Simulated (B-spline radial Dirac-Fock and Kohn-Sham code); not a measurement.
# An X-ray data sheet for Np, step by step

What does theory give for atomic neptunium? The session works out its X-ray form factor and Compton profile, the binding energy of each subshell and how cheaper methods do for the levels.

Program: B-spline radial Dirac-Fock and Kohn-Sham code, version 3. Model: a free atom or ion on a radial basis; each step names its model. All values are calculated, but those marked as tabulated.

**1. The atom as given**

The Np atom in the configuration [Rn] 5f5 7s2 (an excited configuration).

* nuclear charge: 93
* electrons: 93
* mass number: 237
* nuclear rms radius: 5.7436 fm

Outer shells as boxes (Hund's rule, for the drawing alone; heavy ions are jj-coupled, and the calculation averages over the configuration):

```
[Rn] core
5f [↑ ][↑ ][↑ ][↑ ][↑ ][  ][  ]
7s [↑↓]
```

**2. X-ray scattering functions**

Model: Dirac-Fock average of configuration, finite nucleus; form factor of the spherical density, Waller-Hartree incoherent function, impulse-approximation Compton profiles.

The run's settings:

```ini
task = scatter
Z = 93
charge = 0
configuration = 1s2 2s2 2p6 3s2 3p6 3d10 4s2 4p6 4d10 4f14 5s2 5p6 5d10 5f5 6s2 6p6 7s2
mass_number = 237
rms_radius = 5.7436  # fm
s = [0.0, 0.08, 0.09, 0.12, 0.14, 0.17, 0.22, 0.26, 0.33, 0.4, 0.49, 0.61, 0.75, 0.93, 1.14, 1.4, 1.73, 2.13, 2.62, 3.23, 3.98, 4.9, 6.04]  # 1/A
pz = [0, 0.1, 0.2, 0.3, 0.4, 0.5, 0.6, 0.8, 1.0, 1.2, 1.4, 1.6, 1.8, 2.0, 2.5, 3.0, 4.0, 5.0, 7.0, 10.0, 15.0, 20.0, 30.0, 40.0, 60.0, 100.0]  # a.u.
photon_energy = [8047.8, 10000, 17479.3, 30000, 50000, 100000, 200000, 500000]  # eV
```

The program writes no log. Results of the run, from its result record (rounded, main fields):

```text
{
  "status": "converged",
  "form_factor [e]": [93.0, 89.016, 88.186, 85.575, 83.778, 81.04, 76.457, 72.888, 67.112, 62.063, 56.51, 50.292, 44.265, 38.03, 32.31, 26.667, 21.18, 16.849, 13.943, 11.615, 9.0669, 6.6992, 5.1797],
  "incoherent": [4.5839e-11, 4.4788, 5.193, 7.2715, 8.6198, 10.568, 13.571, 15.821, 19.575, 22.998, 26.873, 31.515, 36.452, 42.066, 47.52, 52.696, 57.85, 63.145, 68.616, 73.771, 78.011, 81.474, 84.42],
  "compton_total [1/a.u.]": [14.252, 13.621, 12.255, 11.024, 10.252, 9.7998, 9.4558, 8.7286, 7.9338, 7.2122, 6.6298, 6.1763, 5.8108, 5.4929, 4.7579, 4.0578, 2.9947, 2.4246, 1.8018, 1.1057, 0.54692, 0.3136, 0.12673, 0.061107, 0.020136, 0.0047958],
  "shells": ["1s1/2", "2s1/2", "2p1/2", "2p3/2", "3s1/2", "3p1/2", "3p3/2", "3d3/2", "3d5/2", "4s1/2", "4p1/2", "4p3/2", "4d3/2", "4d5/2", "4f5/2", "4f7/2", "5s1/2", "5p1/2", "5p3/2", "5d3/2", "5d5/2", "5f5/2", "5f7/2", "6s1/2", "6p1/2", "6p3/2", "7s1/2"],
  "occupation": [2.0, 2.0, 2.0, 4.0, 2.0, 2.0, 4.0, 4.0, 6.0, 2.0, 2.0, 4.0, 4.0, 6.0, 6.0, 8.0, 2.0, 2.0, 4.0, 4.0, 6.0, 2.1429, 2.8571, 2.0, 2.0, 4.0, 2.0],
  "mean_momentum [a.u.]": [113.66, 40.378, 52.34, 41.856, 19.982, 23.766, 20.623, 24.789, 23.843, 10.683, 12.038, 10.739, 12.081, 11.691, 12.781, 12.592, 5.3252, 5.7283, 5.1217, 5.1797, 4.997, 3.613, 3.4948, 2.2146, 2.2311, 1.877, 0.53126],
  "r2 [bohr^2]": 105.36,
  "r_inverse [1/bohr]": 802.2,
  "r1 [bohr]": 58.604,
  "coherent [b]": [2647.2, 2226.0, 1279.7, 643.59, 312.21, 102.48, 30.736, 5.7211],
  "incoherent_cross_section [b]": [14.937, 17.464, 24.673, 31.199, 36.082, 38.008, 34.643, 26.113],
  "radial_jk": {
    "5f": {"j0": [1.0, 0.88327, 0.85564, 0.76323, 0.69693, 0.59591, 0.43635, 0.325, 0.17349, 0.074397, 0.0063719, -0.020789, -0.013048, 0.007146, 0.018978, 0.017459, 0.0080043, 0.00015752, -0.0025427, -0.0019427, -0.00075315, -0.00012009, 3.5782e-05], "j2": [0.0, 0.044844, 0.054902, 0.086891, 0.10819, 0.13768, 0.17566, 0.19405, 0.20229, 0.18783, 0.15155, 0.096666, 0.045375, 0.0089093, -0.0035265, -0.00031049, 0.0069384, 0.0093745, 0.0068664, 0.0031522, 0.00081324, -1.0996e-05, -0.00010999], "j4": [0.0, 0.0013183, 0.0020097, 0.0053561, 0.0087306, 0.015437, 0.02999, 0.04321, 0.065786, 0.083799, 0.097087, 0.098212, 0.083418, 0.055347, 0.026734, 0.006416, -0.0010599, 0.00073092, 0.0040908, 0.0049089, 0.0035104, 0.0017561, 0.00063442], "j6": [0.0, 4.0115e-05, 7.5641e-05, 0.00033148, 0.00069449, 0.0016552, 0.0046329, 0.0083109, 0.016993, 0.027227, 0.040208, 0.053569, 0.06081, 0.058141, 0.045218, 0.026504, 0.009466, 0.00080059, -0.00021073, 0.0018328, 0.0030522, 0.0026616, 0.0015965], "r2": 2.7172, "r4": 19.049, "r6": 322.2}
  }
}
```

Form factor and incoherent function, every second point:

| s (1/Å) | f (e) | f / N | S(s) |
| --- | --- | --- | --- |
| 0 | 93.00 | 1.000 | 0 |
| 0.0900 | 88.19 | 0.948 | 5.193 |
| 0.140 | 83.78 | 0.901 | 8.620 |
| 0.220 | 76.46 | 0.822 | 13.57 |
| 0.330 | 67.11 | 0.722 | 19.57 |
| 0.490 | 56.51 | 0.608 | 26.87 |
| 0.750 | 44.27 | 0.476 | 36.45 |
| 1.14 | 32.31 | 0.347 | 47.52 |
| 1.73 | 21.18 | 0.228 | 57.85 |
| 2.62 | 13.94 | 0.150 | 68.62 |
| 3.98 | 9.067 | 0.097 | 78.01 |
| 6.04 | 5.180 | 0.056 | 84.42 |

**3. Binding energies**

Model: Dirac-Fock average of configuration, Delta-SCF, finite nucleus, first-order Breit with its frequency dependence, self-energy and vacuum polarisation.

Settings, as recorded:

```ini
task = binding
```

The program writes no log. Results of the run, from its result record (rounded, main fields):

```text
{
  "status": "converged",
  "shells": ["K", "L1", "L2", "L3", "M1", "M2", "M3", "M4", "M5", "N1", "N2", "N3", "N4", "N5", "N6", "N7", "O1", "O2", "O3", "O4", "O5", "O6,7", "P1", "P2", "P3", "Q1"],
  "total_energy_parts [Ha]": [-28846.7714, 43.7171649, -4.60411501, -1.058787, 35.5091336, -8.51981352],
  "koopmans [eV]": [119538.0, 22605.9, 21779.7, 17736.1, 5809.98, 5434.91, 4491.09, 3901.52, 3712.58, 1533.75, 1362.98, 1112.48, 839.892, 793.641, 434.299, 422.284, 354.431, 285.235, 225.585, 121.048, 111.938, 6.53855, 57.2208, 35.1834, 25.0447, 5.07383],
  "dirac_coulomb [eV]": [119430.0, 22540.2, 21708.0, 17670.7, 5771.46, 5394.77, 4454.4, 3861.09, 3673.28, 1514.45, 1343.5, 1094.84, 821.952, 776.24, 416.051, 404.329, 345.35, 276.476, 217.827, 114.221, 105.427, 3.23676, 54.4711, 32.7356, 23.1701, 4.88261],
  "gaunt [eV]": [-551.756, -67.3665, -113.603, -71.6093, -13.3475, -22.5421, -13.715, -10.0487, -7.03906, -3.05446, -5.26911, -2.87245, -1.63048, -0.913437, 0.0970093, 0.420421, -0.654299, -1.10503, -0.530459, -0.17191, -0.0374066, 0.105007, -0.118127, -0.169878, -0.0669108, -0.00643823],
  "retardation [eV]": [40.4874, 6.30727, 11.2147, 11.3109, 1.32208, 2.21362, 2.22734, 1.08003, 1.03743, 0.322978, 0.536792, 0.509841, 0.169491, 0.162034, -0.0711049, -0.0704169, 0.0673425, 0.109408, 0.104731, 0.0164889, 0.0162376, -0.0149985, 0.0116747, 0.01607, 0.0143633, 0.000482959],
  "breit_frequency [eV]": [12.9081, -1.06313, -0.436783, 5.83872, -0.284458, -0.468725, 1.24525, -0.0952131, 0.0380967, -0.0845546, -0.148093, 0.320649, -0.0379358, -0.00219439, -0.0273486, -0.0214337, -0.0231583, -0.0389388, 0.0725628, -0.00968941, -0.00252154, -0.00324107, -0.00451276, -0.0068535, 0.0113615, -0.000581787],
  "self_energy [eV]": [-356.606, -58.6872, -5.41, -5.38414, -13.793, -1.61854, -1.42368, 0.882106, 0.402617, -3.67024, -0.351244, -0.304681, 0.272691, 0.156476, 0.242007, 0.196695, -0.891513, -0.048357, -0.0370618, 0.0844818, 0.0604668, 0.0426739, -0.16461, 0.00590596, 0.0103238, -0.0106774],
  "vacuum_polarisation [eV]": [90.5079, 14.3782, 1.7417, -0.429541, 3.36675, 0.449144, -0.13475, -0.152421, -0.142006, 0.902809, 0.110722, -0.0483894, -0.0499257, -0.0470934, -0.038153, -0.0372274, 0.220566, 0.0196049, -0.0183984, -0.0162924, -0.0154533, -0.00850735, 0.0407388, -7.00577e-05, -0.00675718, 0.00274641],
  "binding [eV]": [118665.0, 22433.7, 21601.5, 17610.4, 5748.72, 5372.8, 4442.6, 3852.76, 3667.58, 1508.86, 1338.38, 1092.44, 820.676, 775.596, 416.254, 404.817, 344.069, 275.413, 217.418, 114.124, 105.448, 3.35769, 54.2363, 32.5808, 23.1325, 4.86815],
  "mean_radius [bohr]": [0.0134399, 0.0555921, 0.0450069, 0.0553335, 0.144675, 0.135964, 0.154457, 0.133316, 0.138769, 0.314299, 0.312659, 0.347963, 0.344575, 0.3553, 0.344178, 0.349458, 0.658016, 0.684292, 0.75984, 0.851627, 0.879633, 1.48678, 1.47685, 1.64496, 1.89613, 4.52043]
}
```

total_energy_parts: Dirac-Coulomb, Gaunt, retardation, frequency dependence, self-energy, vacuum polarisation. 

The binding energies by parts, in eV; the parts add up.

| level | -ε | relaxation | Breit | QED | binding |
| --- | --- | --- | --- | --- | --- |
| K | 119537.6 | -108.00 | -498.36 | -266.10 | 118665.1 |
| L1 | 22605.9 | -65.76 | -62.12 | -44.31 | 22433.7 |
| L2 | 21779.7 | -71.65 | -102.82 | -3.67 | 21601.5 |
| L3 | 17736.1 | -65.39 | -54.46 | -5.81 | 17610.4 |
| M1 | 5810.0 | -38.52 | -12.31 | -10.43 | 5748.7 |
| M2 | 5434.9 | -40.15 | -20.80 | -1.17 | 5372.8 |
| M3 | 4491.1 | -36.68 | -10.24 | -1.56 | 4442.6 |
| M4 | 3901.5 | -40.43 | -9.06 | 0.73 | 3852.8 |
| M5 | 3712.6 | -39.30 | -5.96 | 0.26 | 3667.6 |
| N1 | 1533.8 | -19.30 | -2.82 | -2.77 | 1508.9 |
| N2 | 1363.0 | -19.48 | -4.88 | -0.24 | 1338.4 |
| N3 | 1112.5 | -17.64 | -2.04 | -0.35 | 1092.4 |
| N4 | 839.9 | -17.94 | -1.50 | 0.22 | 820.7 |
| N5 | 793.6 | -17.40 | -0.75 | 0.11 | 775.6 |
| N6 | 434.3 | -18.25 | 0.00 | 0.20 | 416.3 |
| N7 | 422.3 | -17.95 | 0.33 | 0.16 | 404.8 |
| O1 | 354.4 | -9.08 | -0.61 | -0.67 | 344.1 |
| O2 | 285.2 | -8.76 | -1.03 | -0.03 | 275.4 |
| O3 | 225.6 | -7.76 | -0.35 | -0.06 | 217.4 |
| O4 | 121.0 | -6.83 | -0.17 | 0.07 | 114.1 |
| O5 | 111.9 | -6.51 | -0.02 | 0.05 | 105.4 |
| O6,7 | 6.54 | -3.30 | 0.09 | 0.03 | 3.36 |
| P1 | 57.22 | -2.75 | -0.11 | -0.12 | 54.24 |
| P2 | 35.18 | -2.45 | -0.16 | 0.01 | 32.58 |
| P3 | 25.04 | -1.87 | -0.04 | 0.00 | 23.13 |
| Q1 | 5.07 | -0.19 | -0.01 | -0.01 | 4.87 |

X-ray lines as differences of these levels:

| line | energy (eV) |
| --- | --- |
| Kβ2' (K-N3) | 117572.7 |
| Kβ2'' (K-N2) | 117326.8 |
| Kβ1 (K-M3) | 114222.5 |
| Kβ3 (K-M2) | 113292.3 |
| Kα1 (K-L3) | 101054.7 |
| Kα2 (K-L2) | 97063.6 |
| Lγ4 (L1-O3) | 22216.3 |
| Lγ6 (L2-O4) | 21487.4 |
| Lγ3 (L1-N3) | 21341.3 |
| Lγ2 (L1-N2) | 21095.4 |
| Lγ1 (L2-N4) | 20780.9 |
| Lγ5 (L2-N1) | 20092.7 |
| Lβ3 (L1-M3) | 17991.1 |
| Lβ1 (L2-M4) | 17748.8 |

**4. The levels by non-relativistic HF**

Model: non-relativistic Hartree-Fock, average of configuration, point nucleus.

The run's settings:

```ini
task = binding-ladder
method = hf
relativity = nr
```

The program writes no log. Results of the run, from its result record (rounded, main fields):

```text
{
  "status": "converged",
  "shells": ["1s", "2s", "2p", "3s", "3p", "3d", "4s", "4p", "4d", "4f", "5s", "5p", "5d", "5f", "6s", "6p", "7s"],
  "minus_eigenvalue [eV]": [103427.0, 18149.9, 17545.6, 4659.31, 4363.16, 3816.96, 1219.44, 1080.68, 823.774, 466.76, 278.524, 222.071, 122.107, 14.3721, 43.7757, 26.1891, 4.31914],
  "delta_scf [eV]": [103338.0, 18092.9, 17484.6, 4626.27, 4328.87, 3779.14, 1203.22, 1064.39, 807.19, 449.249, 271.281, 215.171, 116.007, 10.681, 41.8662, 24.4674, 4.16785],
  "total_energy [Ha]": -26331.4195
}
```

Beside the Dirac-Fock ΔSCF result with Breit and QED, in eV:

| level | -ε | miss | ΔSCF | miss | Dirac-Fock |
| --- | --- | --- | --- | --- | --- |
| 1s | 103426.8 | -15238.3 | 103337.9 | -15327.2 | 118665.1 |
| 2s | 18149.9 | -4283.8 | 18092.9 | -4340.8 | 22433.7 |
| 2p | 17545.6 | -1395.2 | 17484.6 | -1456.2 | 18940.8 |
| 3s | 4659.3 | -1089.4 | 4626.3 | -1122.5 | 5748.7 |
| 3p | 4363.2 | -389.5 | 4328.9 | -423.8 | 4752.7 |
| 3d | 3817.0 | +75.3 | 3779.1 | +37.5 | 3741.7 |
| 4s | 1219.4 | -289.4 | 1203.2 | -305.6 | 1508.9 |
| 4p | 1080.7 | -93.7 | 1064.4 | -110.0 | 1174.4 |
| 4d | 823.8 | +30.1 | 807.2 | +13.6 | 793.6 |
| 4f | 466.8 | +57.0 | 449.2 | +39.5 | 409.7 |
| 5s | 278.5 | -65.5 | 271.3 | -72.8 | 344.1 |
| 5p | 222.1 | -14.7 | 215.2 | -21.6 | 236.7 |
| 5d | 122.1 | +13.2 | 116.0 | +7.1 | 108.9 |
| 5f | 14.37 | +11.0 | 10.68 | +7.3 | 3.36 |
| 6s | 43.78 | -10.5 | 41.87 | -12.4 | 54.24 |
| 6p | 26.19 | -0.1 | 24.47 | -1.8 | 26.28 |
| 7s | 4.32 | -0.5 | 4.17 | -0.7 | 4.87 |

Spin-orbit partners are averaged with weights 2j + 1.

**5. Cost and miss of the cheaper method**

| method | level | eigenvalue miss (%) | ΔSCF miss (%) | time |
| --- | --- | --- | --- | --- |
| non-relativistic HF | 1s | -12.84 | -12.92 | 3 s |
| Dirac-Fock + Breit + QED | all | - | reference | 48 s |

Times cover the ground state and all hole states of a step, on one thread of a shared host; states solved in an earlier step are reused, and a first call can include compiling.

**6. What came out**

| quantity | value |
| --- | --- |
| rms radius of the electron cloud | 1.06 bohr |
| form factor halves at | 0.70 1/Å |
| Compton profile at zero | 14.25 1/a.u. |
| deepest level listed, K (1s) | 118665.1 eV |
| least bound, O6,7 (5f) | 3.36 eV |
| Kα1 | 101054.7 eV |
| non-relativistic HF, 1s: eigenvalue / ΔSCF | 103426.8 / 103337.9 eV |

In words: The form factor starts at the 93 electrons and halves by s = 0.70 1/Å. Incoherent scattering outweighs coherent from 200 keV on, among the energies asked. For K (1s), relaxation takes off 108 eV, Breit terms shift it by -498.36 and QED by -266.10 eV. Non-relativistic HF misses the 1s level by -12.8 % with its eigenvalue and by -12.9 % with ΔSCF, as relativity is missing. The Hartree-Fock and Dirac-Fock values hold no electron correlation.
